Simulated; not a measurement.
# Cl3H3InN: two geometries relaxed, part 2 of 2

Aim: relax the geometries before and after the reaction (exchange4), and see whether they are two minima and how far apart in energy. Meant to form: In1–Cl6, H5–N2; to break: In1–N2, H5–Cl6. The start is a guess near the saddle point, from which both ends are pulled out.

RKS PBE0-D4/def2-SVP. Earlier steps stand in the parts before.

## (4) A restrained relaxation towards end B

Springs on the bonds that form and break draw the guess towards this end; the thresholds are loose.

input.yaml

```yaml
crystal:
  periodic: [false, false, false]
  atoms:
    - { symbol: In, position_ang: [-0.7838, -0.8453, -0.547] }
    - { symbol: "N", position_ang: [0.7436, 1.0321, 0.0296] }
    - { symbol: Cl, position_ang: [0.3964, -2.3573, -1.8078] }
    - { symbol: Cl, position_ang: [-3.0174, -0.4615, -0.9217] }
    - { symbol: H, position_ang: [0.5965, 0.4745, 1.233] }
    - { symbol: Cl, position_ang: [-0.115, -0.7911, 2.2219] }
    - { symbol: H, position_ang: [0.4689, 2.0057, 0.0474] }
    - { symbol: H, position_ang: [1.7108, 0.9429, -0.2554] }
basis:
  gaussian: { orbitals: def2-SVP }
hamiltonian:
  xc: pbe0
  dispersion: d4
relax:
  f_tol: 0.15
  max_steps: 25
  restrain:
    - { distance: [0, 5], at: 2.44, k: 30.0 }
    - { distance: [4, 1], at: 1.02, k: 30.0 }
    - { distance: [0, 1], at: 3.43, k: 30.0 }
    - { distance: [4, 5], at: 2.63, k: 30.0 }
```

Started as:

```sh
$ dft run input.yaml --threads 2 --pin off --max-ram 3072MiB --backend cpu --events-out ev --progress --plain --runs-dir out
```

What it wrote:

```text
Warning: RAYON_NUM_THREADS=2 ignored (pool sized by the plan → 2); use --threads N
The last accepted step is kept in <dir> (removed where the run ends without a failure and the disk answers)
Engine: dft, x86_64-unknown-linux-gnu
Functional definition: PBE0
  parameter a = 0.25
  parameter kappa = 0.804
  parameter beta = 0.06672455060314922
  exchange = (1 - a)*pbe_x(kappa = kappa, mu = beta*pi^2/3) + a*exact_x
  correlation = pbe_c(beta = beta)
1197 factors; integrals over basis functions are off by at most 3.9e-4 eV
mean field evaluation 1: about -44251.8089 eV, gradient 4.9e1 eV
mean field evaluation 2: about -44240.1455 eV, gradient 8.1e1 eV
mean field evaluation 4: about -44257.1444 eV, gradient 4.4e0 eV
mean field evaluation 8: about -44257.2316 eV, gradient 5.8e-2 eV
mean field evaluation 16: about -44257.2317 eV, gradient 1.8e-5 eV
mean field -44257.23165519 eV, -1626.4232646990 hartree, gradient 1.8e-5 eV, S^2 0.000000; 0 other end points of the search recorded, 0 dependent functions left out
the calculation of the forces begins
reference -44257.23169129 eV, -1626.4232660259 hartree; 41, 41 occupied and 68, 68 virtual orbitals, 1197 factors
relax step   1: F+E_penalty+E_count = -44257.42802918 eV  Δ(F+E_penalty+E_count) = +0.000e0 eV  max|allowed force component| = 2.757e0 eV/Å  E_restraint = 28.74431411 eV  max|allowed force component, restraints' pulls added| = 2.598e1 eV/Å  Δτ_max = 0.0000 Å  (27 SCF iters, accepted)
  distance In 0 - Cl 5 = 2.8490 Å
  distance H 4 - N 1 = 1.3344 Å
  distance In 0 - N 1 = 2.4880 Å
  distance H 4 - Cl 5 = 1.7567 Å
these checks for a lower state are left out or cut short: starts, cluster_reference, orbital_swaps, neighbouring_geometries, increment
1197 factors; integrals over basis functions are off by at most 4.5e-4 eV
mean field -44257.59621314 eV, -1626.4366619566 hartree, gradient 2.6e-5 eV, S^2 0.000000; 0 other end points of the search recorded, 0 dependent functions left out
the calculation of the forces begins
reference -44257.59624864 eV, -1626.4366632613 hartree; 41, 41 occupied and 68, 68 virtual orbitals, 1197 factors
relax step   2: F+E_penalty+E_count = -44257.79003528 eV  Δ(F+E_penalty+E_count) = -3.620e-1 eV  max|allowed force component| = 4.242e0 eV/Å  E_restraint = 12.81109210 eV  max|allowed force component, restraints' pulls added| = 1.577e1 eV/Å  Δτ_max = 0.1950 Å  (29 SCF iters, accepted)
  distance In 0 - Cl 5 = 2.7515 Å
  distance H 4 - N 1 = 1.1391 Å
  distance In 0 - N 1 = 2.7760 Å
  distance H 4 - Cl 5 = 2.0686 Å
these checks for a lower state are left out or cut short: starts, cluster_reference, orbital_swaps, neighbouring_geometries, increment
1197 factors; integrals over basis functions are off by at most 5.5e-4 eV
mean field -44257.78362077 eV, -1626.4435490602 hartree, gradient 1.3e-5 eV, S^2 0.000000; 0 other end points of the search recorded, 0 dependent functions left out
the calculation of the forces begins
reference -44257.78365626 eV, -1626.4435503643 hartree; 41, 41 occupied and 68, 68 virtual orbitals, 1197 factors
relax step   3: F+E_penalty+E_count = -44257.97727998 eV  Δ(F+E_penalty+E_count) = -1.872e-1 eV  max|allowed force component| = 2.212e0 eV/Å  E_restraint = 3.54656797 eV  max|allowed force component, restraints' pulls added| = 8.111e0 eV/Å  Δτ_max = 0.1949 Å  (29 SCF iters, accepted)
  distance In 0 - Cl 5 = 2.5980 Å
  distance H 4 - N 1 = 0.9843 Å
  distance In 0 - N 1 = 3.0457 Å
  distance H 4 - Cl 5 = 2.3799 Å
these checks for a lower state are left out or cut short: starts, cluster_reference, orbital_swaps, neighbouring_geometries, increment
1197 factors; integrals over basis functions are off by at most 6.3e-4 eV
mean field evaluation 32: about -44257.7928 eV, gradient 2.9e-1 eV
mean field -44257.82712183 eV, -1626.4451476945 hartree, gradient 2.7e-5 eV, S^2 0.000000; 0 other end points of the search recorded, 0 dependent functions left out
the calculation of the forces begins
reference -44257.82715781 eV, -1626.4451490167 hartree; 41, 41 occupied and 68, 68 virtual orbitals, 1197 factors
relax step   4: F+E_penalty+E_count = -44258.01597117 eV  Δ(F+E_penalty+E_count) = -3.869e-2 eV  max|allowed force component| = 1.745e0 eV/Å  E_restraint = 0.18464495 eV  max|allowed force component, restraints' pulls added| = 1.875e0 eV/Å  Δτ_max = 0.1946 Å  (29 SCF iters, accepted)
  distance In 0 - Cl 5 = 2.4375 Å
  distance H 4 - N 1 = 1.0132 Å
  distance In 0 - N 1 = 3.3241 Å
  distance H 4 - Cl 5 = 2.5978 Å
these checks for a lower state are left out or cut short: starts, cluster_reference, orbital_swaps, neighbouring_geometries, increment
1198 factors; integrals over basis functions are off by at most 6.0e-4 eV
mean field -44258.00410403 eV, -1626.4516516703 hartree, gradient 7.1e-6 eV, S^2 0.000000; 0 other end points of the search recorded, 0 dependent functions left out
the calculation of the forces begins
reference -44258.00414106 eV, -1626.4516530312 hartree; 41, 41 occupied and 68, 68 virtual orbitals, 1198 factors
relax step   5: F+E_penalty+E_count = -44258.19121017 eV  Δ(F+E_penalty+E_count) = -1.752e-1 eV  max|allowed force component| = 1.050e0 eV/Å  E_restraint = 0.08534128 eV  max|allowed force component, restraints' pulls added| = 9.823e-1 eV/Å  Δτ_max = 0.1707 Å  (29 SCF iters, accepted)
  distance In 0 - Cl 5 = 2.4296 Å
  distance H 4 - N 1 = 1.0209 Å
  distance In 0 - N 1 = 3.3565 Å
  distance H 4 - Cl 5 = 2.6167 Å
these checks for a lower state are left out or cut short: starts, cluster_reference, orbital_swaps, neighbouring_geometries, increment
1198 factors; integrals over basis functions are off by at most 6.5e-4 eV
mean field -44258.01666024 eV, -1626.4521131026 hartree, gradient 9.0e-6 eV, S^2 0.000000; 0 other end points of the search recorded, 0 dependent functions left out
the calculation of the forces begins
reference -44258.01669795 eV, -1626.4521144884 hartree; 41, 41 occupied and 68, 68 virtual orbitals, 1198 factors
relax step   6: F+E_penalty+E_count = -44258.20096011 eV  Δ(F+E_penalty+E_count) = -9.750e-3 eV  max|allowed force component| = 8.343e-1 eV/Å  E_restraint = 0.02718776 eV  max|allowed force component, restraints' pulls added| = 1.031e0 eV/Å  Δτ_max = 0.1940 Å  (29 SCF iters, accepted)
  distance In 0 - Cl 5 = 2.4132 Å
  distance H 4 - N 1 = 1.0362 Å
  distance In 0 - N 1 = 3.4020 Å
  distance H 4 - Cl 5 = 2.6368 Å
these checks for a lower state are left out or cut short: starts, cluster_reference, orbital_swaps, neighbouring_geometries, increment
1198 factors; integrals over basis functions are off by at most 6.4e-4 eV
mean field -44258.03780501 eV, -1626.4528901588 hartree, gradient 1.9e-5 eV, S^2 0.000000; 0 other end points of the search recorded, 0 dependent functions left out
the calculation of the forces begins
reference -44258.03784273 eV, -1626.4528915447 hartree; 41, 41 occupied and 68, 68 virtual orbitals, 1198 factors
relax step   7: F+E_penalty+E_count = -44258.22109631 eV  Δ(F+E_penalty+E_count) = -2.014e-2 eV  max|allowed force component| = 9.378e-1 eV/Å  E_restraint = 0.01900032 eV  max|allowed force component, restraints' pulls added| = 6.922e-2 eV/Å  Δτ_max = 0.1536 Å  (29 SCF iters, accepted)
  distance In 0 - Cl 5 = 2.4125 Å
  distance H 4 - N 1 = 1.0210 Å
  distance In 0 - N 1 = 3.4081 Å
  distance H 4 - Cl 5 = 2.6353 Å
1198 factors; integrals over basis functions are off by at most 6.4e-4 eV
mean field evaluation 64: about -44257.9470 eV, gradient 4.7e0 eV
mean field -44258.03780501 eV, -1626.4528901588 hartree, gradient 1.9e-5 eV, S^2 0.000000; 1 other end points of the search recorded, 0 dependent functions left out
the calculation of the forces begins
reference -44258.03784273 eV, -1626.4528915447 hartree; 41, 41 occupied and 68, 68 virtual orbitals, 1198 factors
Total energy: -44258.22113403 eV, -1626.4596273757 hartree
Atom 0 at    -1.076738    -1.359354    -0.377001 Å, force     0.619533     0.500396     0.937800 eV/Å
Atom 1 at     0.966336     1.321943     0.124686 Å, force    -0.453470    -0.509227    -0.137440 eV/Å
Atom 2 at     0.191237    -2.684126    -1.798863 Å, force     0.017150     0.013748    -0.035838 eV/Å
Atom 3 at    -3.192729    -0.605358    -0.961242 Å, force     0.016515     0.042964    -0.015428 eV/Å
Atom 4 at     0.879012     0.937532     1.066500 Å, force     0.079974     0.099742    -0.028938 eV/Å
Atom 5 at    -0.389388    -1.204868     1.930307 Å, force    -0.297287    -0.135477    -0.731879 eV/Å
Atom 6 at     0.672929     2.295844     0.150851 Å, force     0.005070    -0.009462     0.006695 eV/Å
Atom 7 at     1.949340     1.298388    -0.135238 Å, force     0.012516    -0.002684     0.005028 eV/Å
Dipole moment:     0.337885     0.471624     0.068213 e Å
```

Wall time 18 s (2 threads of AMD EPYC 9R14 (Zen 4), shared host); peak memory 0.31 GiB.

The steps of the relaxation:

```
step  energy from step 1 (eV)  largest force component (eV/Å)
   1                   0.0000                          2.7570
   2                  -0.3620                          4.2423
   3                  -0.5493                          2.2120
   4                  -0.5879                          1.7452
   5                  -0.7632                          1.0504
   6                  -0.7729                          0.8343
   7                  -0.7931                          0.9378
```

Step 1 is the start. Energies and forces in the table leave out the springs, which the log lists apart; the run stops on the force with the springs' pull added.

After: Bond lengths: In1–Cl3 2.320 Å, In1–Cl4 2.321 Å, N2–H5 1.021 Å, In1–Cl6 2.412 Å, N2–H7 1.017 Å, N2–H8 1.017 Å. Angles: Cl3–In1–Cl4 122.0°, Cl3–In1–Cl6 117.8°, Cl4–In1–Cl6 118.7°, H5–N2–H7 108.2°, H5–N2–H8 108.0°, H7–N2–H8 107.9°.

Pairs that crossed the distance rule for bonds on the way: came closer N2–H5; moved apart In1–N2.

## (5) End point B

It starts where the restrained run ended.

input.yaml

```yaml
crystal:
  periodic: [false, false, false]
  atoms:
    - { symbol: In, position_ang: [-1.076738, -1.359354, -0.377001] }
    - { symbol: "N", position_ang: [0.966336, 1.321943, 0.124686] }
    - { symbol: Cl, position_ang: [0.191237, -2.684126, -1.798863] }
    - { symbol: Cl, position_ang: [-3.192729, -0.605358, -0.961242] }
    - { symbol: H, position_ang: [0.879012, 0.937532, 1.0665] }
    - { symbol: Cl, position_ang: [-0.389388, -1.204868, 1.930307] }
    - { symbol: H, position_ang: [0.672929, 2.295844, 0.150851] }
    - { symbol: H, position_ang: [1.94934, 1.298388, -0.135238] }
basis:
  gaussian: { orbitals: def2-SVP }
hamiltonian:
  xc: pbe0
  dispersion: d4
relax:
  f_tol: 0.03
  max_steps: 50
```

Started as:

```sh
$ dft run input.yaml --threads 2 --pin off --max-ram 3072MiB --backend cpu --events-out ev --progress --plain --runs-dir out
```

What it wrote, shortened:

```text
Warning: RAYON_NUM_THREADS=2 ignored (pool sized by the plan → 2); use --threads N
[...]
[... 1 set-up line as earlier in the session ...]
[...]
1195 factors; integrals over basis functions are off by at most 3.0e-4 eV
[...]
mean field -44258.03779985 eV, -1626.4528899688 hartree, gradient 7.8e-6 eV, S^2 0.000000; 0 other end points of the search recorded, 0 dependent functions left out
[...]
reference -44258.03783753 eV, -1626.4528913537 hartree; 41, 41 occupied and 68, 68 virtual orbitals, 1195 factors
relax step   1: F+E_penalty+E_count = -44258.22109114 eV  Δ(F+E_penalty+E_count) = +0.000e0 eV  max|allowed force component| = 9.377e-1 eV/Å  Δτ_max = 0.0000 Å  (27 SCF iters, accepted)
[...]
relax step   3: F+E_penalty+E_count = -44258.71029320 eV  Δ(F+E_penalty+E_count) = -2.334e-1 eV  max|allowed force component| = 7.761e-1 eV/Å  Δτ_max = 0.1948 Å  (29 SCF iters, accepted)
[...]
reference -44259.07321713 eV, -1626.4909408521 hartree; 41, 41 occupied and 68, 68 virtual orbitals, 1195 factors
Total energy: -44259.28344067 eV, -1626.4986664249 hartree
Atom 0 at    -0.668171    -0.945188    -0.073534 Å, force     0.000565     0.000243     0.000603 eV/Å
Atom 1 at     0.651312     0.926085     0.069374 Å, force    -0.002978    -0.004018    -0.000631 eV/Å
Atom 2 at     0.632615    -2.135617    -1.626610 Å, force     0.001601    -0.000295    -0.000309 eV/Å
Atom 3 at    -2.635899     0.087545    -0.835522 Å, force     0.001061     0.002907    -0.000089 eV/Å
Atom 4 at     0.969455     1.057673     1.030745 Å, force     0.001236     0.001690     0.000306 eV/Å
Atom 5 at    -0.550779    -1.577025     2.186938 Å, force    -0.000432    -0.001436     0.001611 eV/Å
Atom 6 at     0.131704     1.756810    -0.217822 Å, force    -0.001282    -0.000128    -0.000227 eV/Å
Atom 7 at     1.469762     0.829718    -0.533569 Å, force     0.000229     0.001038    -0.001264 eV/Å
Dipole moment:     0.734429     1.045445     0.077643 e Å
```

Wall time 24 s (2 threads of AMD EPYC 9R14 (Zen 4), shared host); peak memory 0.3 GiB.

The steps of the relaxation:

```
step  energy from step 1 (eV)  largest force component (eV/Å)
   1                   0.0000                          0.9377
   2                  -0.2558                          0.5111
   3                  -0.4892                          0.7761
   4                  -0.7696                          0.6942
   5                  -0.9429                          0.6738
   6                  -1.0184                          0.3778
   7                  -1.0544                          0.1149
   8                  -1.0614                          0.0419
   9                  -1.0623                          0.0040
```

Step 1 is the start.

After: Bond lengths: In1–N2 2.294 Å, In1–Cl3 2.350 Å, In1–Cl4 2.349 Å, N2–H5 1.021 Å, In1–Cl6 2.350 Å, N2–H7 1.021 Å, N2–H8 1.021 Å. Angles: In1–N2–H5 110.1°, In1–N2–H7 110.7°, In1–N2–H8 110.3°, H5–N2–H7 108.6°, H5–N2–H8 108.6°, H7–N2–H8 108.6°, N2–In1–Cl3 97.8°, N2–In1–Cl4 98.2°, N2–In1–Cl6 97.5°, Cl3–In1–Cl4 118.2°, Cl3–In1–Cl6 118.2°, Cl4–In1–Cl6 118.2°.

Pairs that crossed the distance rule for bonds on the way: came closer In1–N2.

## (6) Results

The summary covers parts 1 to 2.

```
                           quantity                     value
                              end A  12 moves, 2.258 eV lower
                              end B   8 moves, 1.062 eV lower
largest difference between the ends                    0.02 Å
            end B relative to end A                 -0.000 eV
```

In words: The two relaxations end at one structure, within 0.02 Å: no second minimum was found from this start, which doesn't rule one out.
